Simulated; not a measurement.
**CrPdS2 (element-swapped structure, charge +1): how the settings move a single-point run**

Question: which choices in the input matter for CrPdS2 (element-swapped structure, charge +1)?

Computed with an electronic-structure code (reference: DFT r2SCAN, plane waves, PAW, scalar-relativistic, collinear spin, unless a step's input says otherwise).

1 further run of the same task is left out (set aside as unsound or not needed).

### 1 The system as given

Symmetry: I-42d, No. 122, tetragonal system. The conventional cell has a = 5.531 Å, b = 5.531 Å, c = 9.881 Å, α = 90.00°, β = 90.00°, γ = 90.00°. Around Pd (site symmetry -4) lie 4 S at 2.42 Å. Cr (site symmetry -4) has 4 S at 2.22 Å as nearest neighbours. S (site symmetry 2) has 2 Cr at 2.22 Å and 2 Pd at 2.42 Å as nearest neighbours.

Structure file:

```cif
data_structure
_symmetry_space_group_name_H-M 'I-42d'
_symmetry_Int_Tables_number 122
_cell_length_a 5.5308
_cell_length_b 5.5308
_cell_length_c 9.8810
_cell_angle_alpha 90.000
_cell_angle_beta 90.000
_cell_angle_gamma 90.000
_cell_volume 302.26
loop_
_atom_site_label
_atom_site_type_symbol
_atom_site_symmetry_multiplicity
_atom_site_Wyckoff_symbol
_atom_site_fract_x
_atom_site_fract_y
_atom_site_fract_z
_atom_site_occupancy
Pd1 Pd 4 a 0.00000 0.00000 0.00000 1
Cr1 Cr 4 b 0.50000 0.50000 0.00000 1
S1 S 8 d 0.78000 0.75000 0.62500 1
```

### 2 Reference

input.yaml

```yaml
crystal:
  lattice:
    - [0.0, 5.53084254, 0.0]
    - [5.53084254, 0.0, 0.0]
    - [2.76542127, 2.76542127, -4.94048816]
  atoms:
    - { symbol: Pd, position: [0.0, 0.0, 0.0], spin: -0.6 }
    - { symbol: Pd, position: [0.75, 0.25, 0.5], spin: -0.6 }
    - { symbol: Cr, position: [0.5, 0.5, 0.0], spin: 2.3 }
    - { symbol: Cr, position: [0.25, 0.75, 0.5], spin: 2.3 }
    - { symbol: S, position: [0.375, 0.405, 0.75] }
    - { symbol: S, position: [0.595, 0.125, 0.25] }
    - { symbol: S, position: [0.875, 0.845, 0.75] }
    - { symbol: S, position: [0.155, 0.625, 0.25] }
kpoints:
  mp_grid: { grid: [4, 4, 4], shift: [0, 0, 0] }
magnetization:
  spin_polarized: true
scf:
  occupations: { method: fermi_dirac, width: 0.0159 }
hamiltonian:
  pseudopotentials: { kind: paw }
  xc: r2scan
total_charge: 1
basis:
  ecutwfc: 500
output:
  forces: true
  stress: true
  eigenvalues: true
```

Command:

```sh
$ dft run input.yaml --threads 1 --pin off --max-ram 2560MiB --backend cpu --events-out ev --progress --plain --runs-dir out
```

Output, cut to the lines that bear on the results:

```text
Warning: RAYON_NUM_THREADS=1 ignored (pool sized by the plan → 1); use --threads N
[...]
Pseudopotentials: kind: paw
Pseudopotential: Pd, paw, valence charge 18, recommended cutoff 500 eV (meta_gga), Pd.paw
Pseudopotential: Cr, paw, valence charge 14, recommended cutoff 500 eV (meta_gga), Cr.paw
Pseudopotential: S, paw, valence charge 6, recommended cutoff 500 eV (meta_gga), S.paw
Functional definition: r2SCAN
[...]
Crystal: 8 atoms, lattice volume = 151.131 Å³
Basis set: ecut = 500 eV, 3867 PW (Γ), exchange–correlation on 180×180×192 points (64 copies of the dense FFT grid, shifted against one another)
Bands: 56, of which v1, the nominal top of the filled ones, is band 44 counted from 1 (43 counted from 0)
Symmetry: 8 space group operations
Space group: I-42d (ITA 122), of the structure as read, at distance tolerance 5.3e-5 Å
Magnetic group: BNS 122.333 (UNI 993), of the structure as read, at distance tolerance 5.3e-5 Å
k-points: 13 of 64 (time reversal used)
[...]
Starting moments: Σ|m| = 5.8 μB on 4 of 8 sites
[...]
SCF iter   1: F=—  HF=-24382.892602 eV  |F-HF|=—  |Δ(HF+E_count)|=         —  Δρ=1.17e-1 (↑1.17e-1 ↓8.86e-2)  dr2=1.35e2  dr2_τ=9.37e-1  dr2_m=7.42e-1  M=3.065 μB ∫|m|=7.038 μB  β_m=1.00  ethr=3.10e-3  ⟨swp⟩=7.0  Hψ=5683  notcnv=0
[...]
spin=Collinear: Kerker preconditioning applied to the charge; magnetization (m = ρ↑ − ρ↓) channel mixes plain (no charge-response kernel on spin).
[...]
SCF iter  19: F=-24373.663943 eV  HF=-24373.663943 eV  |F-HF|=3.93e-10  |Δ(HF+E_count)|=   1.14e-9  Δρ=2.26e-6 (↑2.26e-6 ↓1.54e-6)  dr2=1.44e-8  dr2_τ=4.19e-10  dr2_m=1.89e-9  M=3.000 μB ∫|m|=7.948 μB  ethr=2.76e-11  ⟨swp⟩=9.7  Hψ=6483  notcnv=0
[...]
this state was not tested for a lower state beside it, because the mixer in use, unlike msr1, does not test its closes by its own steps (another_mixer; see scf.mixing.algorithm and scf.lower_state_search)
SCF converged after 19 iterations
Magnetization: 3.0000 μB (45.0000 up, 42.0000 down)
Absolute magnetization: 7.9470 μB (∫|ρ↑−ρ↓|, with the PAW one-centre terms)
Spin contamination: 1.7321 ħ² per cell (⟨S²⟩ above its minimum at these occupations)
[...]
Free energy (F): -24373.663943 eV
[...]
E sigma→0 (E₀):  -24373.661666 eV
Entropy (-TS):   -0.004554 eV (-0.569 meV/atom)
Fermi energy:    9.435462 eV
[...]
--- Forces (eV/Å), atoms counted from 1 ---
  atom   1  Pd    -0.00000000    -0.00000000     0.00000000
  atom   2  Pd    -0.00000000     0.00000000     0.00000000
  atom   3  Cr    -0.00000000     0.00000000     0.00000000
  atom   4  Cr    -0.00000000     0.00000000     0.00000000
  atom   5  S     -0.53877447     0.00000000    -0.00000000
  atom   6  S      0.00000000     0.53877447     0.00000000
  atom   7  S      0.53877447    -0.00000000     0.00000000
  atom   8  S      0.00000000    -0.53877447     0.00000000
[...]
--- Stress (GPa, compression-positive) ---
        0.022416       0.000000       0.000000
        0.000000       0.022416      -0.000000
        0.000000      -0.000000       1.211052
  P = ⅓ Tr σ = 0.4186 GPa (4.186 kbar)
--- Band table (eV; the first three rows and the last of 26) ---
[...]
```

It took 43 s on 1 thread of an x86-64 CPU, shared host; peak memory 0.98 GiB.

### 3 Changing settings: mp_grid.grid [6, 6, 6], lower_state_search light

input.yaml: that of step 2 with these lines changed.

```diff
@@ -15,3 +15,3 @@
 kpoints:
-  mp_grid: { grid: [4, 4, 4], shift: [0, 0, 0] }
+  mp_grid: { grid: [6, 6, 6], shift: [0, 0, 0] }
 magnetization:
@@ -20,2 +20,3 @@
   occupations: { method: fermi_dirac, width: 0.0159 }
+  lower_state_search: light
 hamiltonian:
```

Command:

```sh
$ dft run input.yaml --threads 1 --pin off --max-ram 2560MiB --backend cpu --events-out ev --progress --plain --runs-dir out
```

Output, cut to the lines that bear on the results:

```text
Warning: RAYON_NUM_THREADS=1 ignored (pool sized by the plan → 1); use --threads N
[...]
[... 5 set-up lines as earlier in the session ...]
[...]
Crystal: 8 atoms, lattice volume = 151.131 Å³
Basis set: ecut = 500 eV, 3867 PW (Γ), exchange–correlation on 180×180×192 points (64 copies of the dense FFT grid, shifted against one another)
Bands: 56, of which v1, the nominal top of the filled ones, is band 44 counted from 1 (43 counted from 0)
[... 2 set-up lines as earlier in the session ...]
[...]
Spin contamination: 1.7630 ħ² per cell (⟨S²⟩ above its minimum at these occupations)
[...]
Free energy (F): -24373.690327 eV
[...]
E sigma→0 (E₀):  -24373.689055 eV
Entropy (-TS):   -0.002542 eV (-0.318 meV/atom)
Fermi energy:    9.397162 eV
[...]
--- Forces (eV/Å), atoms counted from 1 ---
  atom   1  Pd    -0.00000000     0.00000000     0.00000000
  atom   2  Pd    -0.00000000     0.00000000     0.00000000
  atom   3  Cr     0.00000000     0.00000000     0.00000000
  atom   4  Cr    -0.00000000     0.00000000     0.00000000
  atom   5  S     -0.56086271     0.00000000     0.00000000
  atom   6  S      0.00000000     0.56086271     0.00000000
  atom   7  S      0.56086271     0.00000000     0.00000000
  atom   8  S      0.00000000    -0.56086271     0.00000000
[...]
--- Stress (GPa, compression-positive) ---
        0.197408       0.000000       0.000000
        0.000000       0.197408       0.000000
       -0.000000       0.000000       0.923459
  P = ⅓ Tr σ = 0.4394 GPa (4.394 kbar)
--- Band table (eV; the first three rows and the last of 60) ---
[...]
```

Run time: 79 s. Hardware: 1 thread of an x86-64 CPU, shared host; peak memory 1.1 GiB.

Changing the k-point mesh and search for lower states moves the energy by -3.3 meV/atom, and the largest force goes from 0.54 to 0.56 eV/Å. Cost: 79 s against 43 s.

### 4 Variant: mp_grid.grid [5, 5, 5], n_extra_bands 8

input.yaml: that of step 2 with these lines changed.

```diff
@@ -15,3 +15,3 @@
 kpoints:
-  mp_grid: { grid: [4, 4, 4], shift: [0, 0, 0] }
+  mp_grid: { grid: [5, 5, 5], shift: [0, 0, 0] }
 magnetization:
@@ -20,2 +20,3 @@
   occupations: { method: fermi_dirac, width: 0.0159 }
+  n_extra_bands: 8
 hamiltonian:
@@ -30 +31,5 @@
   eigenvalues: true
+  write_density: true
+  write_potential: true
+  elf: true
+  volumetric_format: npy
```

Command:

```sh
$ dft run input.yaml --threads 1 --pin off --max-ram 2560MiB --backend cpu --events-out ev --progress --plain --runs-dir out
```

Output, cut to the lines that bear on the results:

```text
Warning: the band count 52 (scf.n_extra_bands) hosts the net moment |M| = 3.4000 μB (N_el = 87) but caps the reachable moment at 2·n_bands − N_el = 17.0000 μB, below the 56 bands that the automatic rule leaves for it — a moment growing past the seed, or the majority channel's smearing [...]
Warning: RAYON_NUM_THREADS=1 ignored (pool sized by the plan → 1); use --threads N
scf.n_extra_bands = 8 over 44 filled bands (N_el = 87.0): the run solves 52 bands
[...]
[... 5 set-up lines as earlier in the session ...]
[...]
Crystal: 8 atoms, lattice volume = 151.131 Å³
Basis set: ecut = 500 eV, 3867 PW (Γ), exchange–correlation on 180×180×192 points (64 copies of the dense FFT grid, shifted against one another)
[...]
SCF converged after 19 iterations
Magnetization: 3.0000 μB (45.0000 up, 42.0000 down)
Absolute magnetization: 7.9769 μB (∫|ρ↑−ρ↓|, with the PAW one-centre terms)
Spin contamination: 1.7504 ħ² per cell (⟨S²⟩ above its minimum at these occupations)
[...]
Free energy (F): -24373.682712 eV
[...]
E sigma→0 (E₀):  -24373.680288 eV
Entropy (-TS):   -0.004846 eV (-0.606 meV/atom)
Fermi energy:    9.432142 eV
[...]
--- Forces (eV/Å), atoms counted from 1 ---
  atom   1  Pd    -0.00000000    -0.00000000     0.00000000
  atom   2  Pd     0.00000000     0.00000000     0.00000000
  atom   3  Cr    -0.00000000     0.00000000     0.00000000
  atom   4  Cr     0.00000000    -0.00000000     0.00000000
  atom   5  S     -0.54560437     0.00000000     0.00000000
  atom   6  S      0.00000000     0.54560437    -0.00000000
  atom   7  S      0.54560437     0.00000000    -0.00000000
  atom   8  S      0.00000000    -0.54560437     0.00000000
[...]
--- Stress (GPa, compression-positive) ---
        0.148597       0.000000      -0.000000
        0.000000       0.148597      -0.000000
        0.000000      -0.000000       0.958093
  P = ⅓ Tr σ = 0.4184 GPa (4.184 kbar)
--- Band table (eV; the first three rows and the last of 36) ---
[...]
```

Run time: 59 s. Hardware: 1 thread of an x86-64 CPU, shared host; peak memory 1 GiB.

Changing the k-point mesh and band count moves the energy by -2.3 meV/atom. The energy is not variational in the mesh, so the sign tells nothing. Of the settings changed, the mesh is the one that moves energies this far.

### 5 Changed: preconditioner ldos

input.yaml: that of step 2 with these lines changed.

```diff
@@ -20,2 +20,3 @@
   occupations: { method: fermi_dirac, width: 0.0159 }
+  mixing: { preconditioner: ldos }
 hamiltonian:
```

Command:

```sh
$ dft run input.yaml --threads 1 --pin off --max-ram 2560MiB --backend cpu --events-out ev --progress --plain --runs-dir out
```

Output, cut to the lines that bear on the results:

```text
Warning: RAYON_NUM_THREADS=1 ignored (pool sized by the plan → 1); use --threads N
[...]
[... 5 set-up lines as earlier in the session ...]
[...]
Crystal: 8 atoms, lattice volume = 151.131 Å³
Basis set: ecut = 500 eV, 3867 PW (Γ), exchange–correlation on 180×180×192 points (64 copies of the dense FFT grid, shifted against one another)
Bands: 56, of which v1, the nominal top of the filled ones, is band 44 counted from 1 (43 counted from 0)
[... 2 set-up lines as earlier in the session ...]
[...]
Spin contamination: 1.7321 ħ² per cell (⟨S²⟩ above its minimum at these occupations)
[...]
Free energy (F): -24373.663943 eV
[...]
E sigma→0 (E₀):  -24373.661666 eV
Entropy (-TS):   -0.004554 eV (-0.569 meV/atom)
Fermi energy:    9.435478 eV
[...]
--- Forces (eV/Å), atoms counted from 1 ---
  atom   1  Pd    -0.00000000     0.00000000     0.00000000
  atom   2  Pd    -0.00000000     0.00000000     0.00000000
  atom   3  Cr    -0.00000000    -0.00000000     0.00000000
  atom   4  Cr    -0.00000000     0.00000000     0.00000000
  atom   5  S     -0.53880042     0.00000000     0.00000000
  atom   6  S      0.00000000     0.53880042     0.00000000
  atom   7  S      0.53880042     0.00000000     0.00000000
  atom   8  S      0.00000000    -0.53880042     0.00000000
[...]
--- Stress (GPa, compression-positive) ---
        0.020764       0.000000       0.000000
        0.000000       0.020764      -0.000000
        0.000000      -0.000000       1.209248
  P = ⅓ Tr σ = 0.4169 GPa (4.169 kbar)
--- Band table (eV; the first three rows and the last of 26) ---
[...]
```

Wall time 39 s (1 thread of an x86-64 CPU, shared host); peak memory 0.98 GiB.

With the changed mixing the energy agrees within 0.5 meV/atom. Cost: 16 SCF cycles against 19.

### 6 Comparison

| run | ending | energy change | pressure (GPa) | abs. moment (μB) | force (eV/Å) | cycles | time |
| --- | --- | --- | --- | --- | --- | --- | --- |
| reference | converged | 0 | 0.4 | 7.95 | 0.54 | 19 | 43 s |
| 1: mp_grid.grid [6, 6, 6], lower_state_search light | converged | -3.3 meV/atom | 0.4 | 7.99 | 0.56 | 19 | 79 s |
| 2: mp_grid.grid [5, 5, 5], n_extra_bands 8 | converged | -2.3 meV/atom | 0.4 | 7.98 | 0.55 | 19 | 59 s |
| 3: preconditioner ldos | converged | 0.0 meV/atom | 0.4 | 7.95 | 0.54 | 16 | 39 s |

Times don't compare one to one where runs were asked for different outputs or read a saved state (see the inputs); cycles may leave out searches for a lower state.

Residual by cycle in the longest SCF loop of each run; runs are numbered as in the table. The quantity is the density residual dr2, in eV.

```
cycle  reference    run 1    run 2    run 3
    1        135      134      132      135
    3       1.95     1.94     1.99     7.01
    4      0.635    0.646    0.648    0.574
    6     0.0288   0.0287   0.0275   0.0974
    8     0.0091  0.00927  0.00877  0.00534
    9    0.00234  0.00232  0.00232   8.5e-4
   11     3.3e-4   3.2e-4   3.4e-4   7.1e-6
   12     1.2e-4   1.1e-4   1.5e-4   1.8e-6
   14     2.0e-6   1.8e-6   3.6e-6   1.1e-7
   16     2.7e-7   2.9e-7   3.2e-7   2.6e-8
   17     4.9e-8   4.9e-8   5.4e-8        -
   19     1.4e-8   1.6e-8   3.0e-8        -
```

What this shows: Of the converged runs whose energies compare with the reference's, «mp_grid.grid [6, 6, 6], lower_state_search light» moves the energy most (-3.3 meV/atom) and «preconditioner ldos» least (0.0 meV/atom).

The reference is no final answer either: its magnetic state comes from one start and may not be the lowest; the charged cell sits in a uniform background, which enters energy and pressure; the structure is made up and not relaxed.
